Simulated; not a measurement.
# TaSn: the cost of one run

Program: an electronic-structure code. Level of theory: DFT PBEsol, scalar-relativistic, plane waves, PAW. These are calculated values, not measurements.

The COD entry's cell or inner coordinates are ideal or old and differ from later refinements, so a difference from it is no clean test against experiment.

1 further run of the same task is left out (set aside as unsound or not needed).

## Step 1: The system as given

It takes space group P6_3/mmc (No. 194, hexagonal). The conventional cell has a = 4.314 Å, b = 4.314 Å, c = 5.512 Å, α = 90.00°, β = 90.00°, γ = 120.00°. Sn (site symmetry -6m2) is surrounded by 6 Au at 2.85 Å. Au (site symmetry -3m) has 2 Au at 2.76 Å and 6 Sn at 2.85 Å as nearest neighbours.

Coordinates:

```xyz
4
Lattice="4.3140 0.0000 0.0000 -2.1570 3.7360 0.0000 0.0000 0.0000 5.5120" Properties=species:S:1:pos:R:3 pbc="T T T"
Sn    0.0000    2.4907    1.3780
Sn    2.1570    1.2453    4.1340
Au    0.0000    0.0000    0.0000
Au    0.0000    0.0000    2.7560
```

The structure comes from the Crystallography Open Database.

## Step 2: One element swapped, cell strained: Au → Ta, first probe

The change: Ta takes all sites of Au, and lengths are scaled by 1.074 as a first guess of the size; strain xx, yy, zz, yz, xz, xy = -3.7, -3.7, +2.3, +0.0, +0.0, +0.0 %.

input.yaml

```yaml
crystal:
  lattice:
    - [4.4640428873, 0.0, 0.0]
    - [-2.2320214436, 3.865974544, 0.0]
    - [0.0, 0.0, 6.0589653409]
  atoms:
    - { symbol: Sn, position: [0.3333333333, 0.6666666667, 0.25] }
    - { symbol: Sn, position: [0.6666666667, 0.3333333333, 0.75] }
    - { symbol: Ta, position: [0.0, 0.0, 0.0] }
    - { symbol: Ta, position: [0.0, 0.0, 0.5] }
basis:
  ecutwfc: 420
kpoints:
  mp_grid: { grid: [6, 6, 4] }
hamiltonian:
  xc: pbesol
scf:
  occupations: { method: gaussian, width: 0.1 }
output:
  forces: true
  stress: true
  eigenvalues: true
```

The run is started by

```bash
dft run input.yaml --threads 1 --pin off --max-ram 1331MiB --backend cpu --events-out ev --progress --plain --runs-dir out
```

**Question.** How long does this run take on 1 thread of an x86-64 CPU, shared host, and how much memory does it need?

About 7.9 s, with a peak of 0.41 GiB.
